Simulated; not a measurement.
# CH5Ge (doublet): from a generated start to a stationary point

The runs use an electronic-structure code, Gaussian basis; UKS PBE0/def2-TZVP.

## Step 1: Where the work starts

7 atoms, charge 0, spin multiplicity 2.

Atoms are counted from 1 here; the program's logs count them from 0.

Bond lengths: Ge1–C2 2.008 Å, Ge1–H3 1.561 Å, Ge1–H4 1.561 Å, C2–H5 1.086 Å, C2–H6 1.087 Å, C2–H7 1.086 Å. Angles: C2–Ge1–H3 104.8°, C2–Ge1–H4 104.8°, H3–Ge1–H4 99.8°, Ge1–C2–H5 111.1°, Ge1–C2–H6 107.5°, Ge1–C2–H7 111.1°, H5–C2–H6 109.2°, H5–C2–H7 108.8°, H6–C2–H7 109.2°.

Coordinates:

```xyz
7

Ge   -0.32475   -0.01643   -0.10192
C     1.62321    0.05725    0.38068
H    -0.92470    1.31370    0.45403
H    -0.94812   -1.03239    0.90678
H     2.11434   -0.88783    0.16848
H     1.68840    0.26215    1.44578
H     2.13165    0.84589   -0.16610
```

The start was built by rule and, where that kept it together, relaxed with GFN2-xTB. Sticks and bond lists go by distance. No spin-orbit coupling is included. 

## Step 2: The run

Contents of in.yaml:

```yaml
crystal:
  periodic: [false, false, false]
  atoms:
    - {symbol: Ge, position_ang: [-0.324749, -0.016426, -0.101920]}
    - {symbol: C, position_ang: [1.623212, 0.057254, 0.380676]}
    - {symbol: H, position_ang: [-0.924697, 1.313699, 0.454028]}
    - {symbol: H, position_ang: [-0.948124, -1.032388, 0.906778]}
    - {symbol: H, position_ang: [2.114341, -0.887828, 0.168477]}
    - {symbol: H, position_ang: [1.688404, 0.262148, 1.445781]}
    - {symbol: H, position_ang: [2.131653, 0.845888, -0.166097]}
basis:
  gaussian: {orbitals: def2-TZVP}
magnetization: {spin_polarized: true, initial_magnetization: 1}
hamiltonian: {xc: pbe0}
relax: {f_tol: 0.004, max_steps: 80}
```

Launch:

```
> dft run in.yaml --threads 1 --pin off --events-out ev --progress --plain --max-ram 2176MiB
```

**Question.** How long does this run take on 1 thread of Intel Xeon Platinum 8259CL at 2.50GHz, shared host, and how much memory does it need?

About 39 s, with a peak of 0.25 GiB.
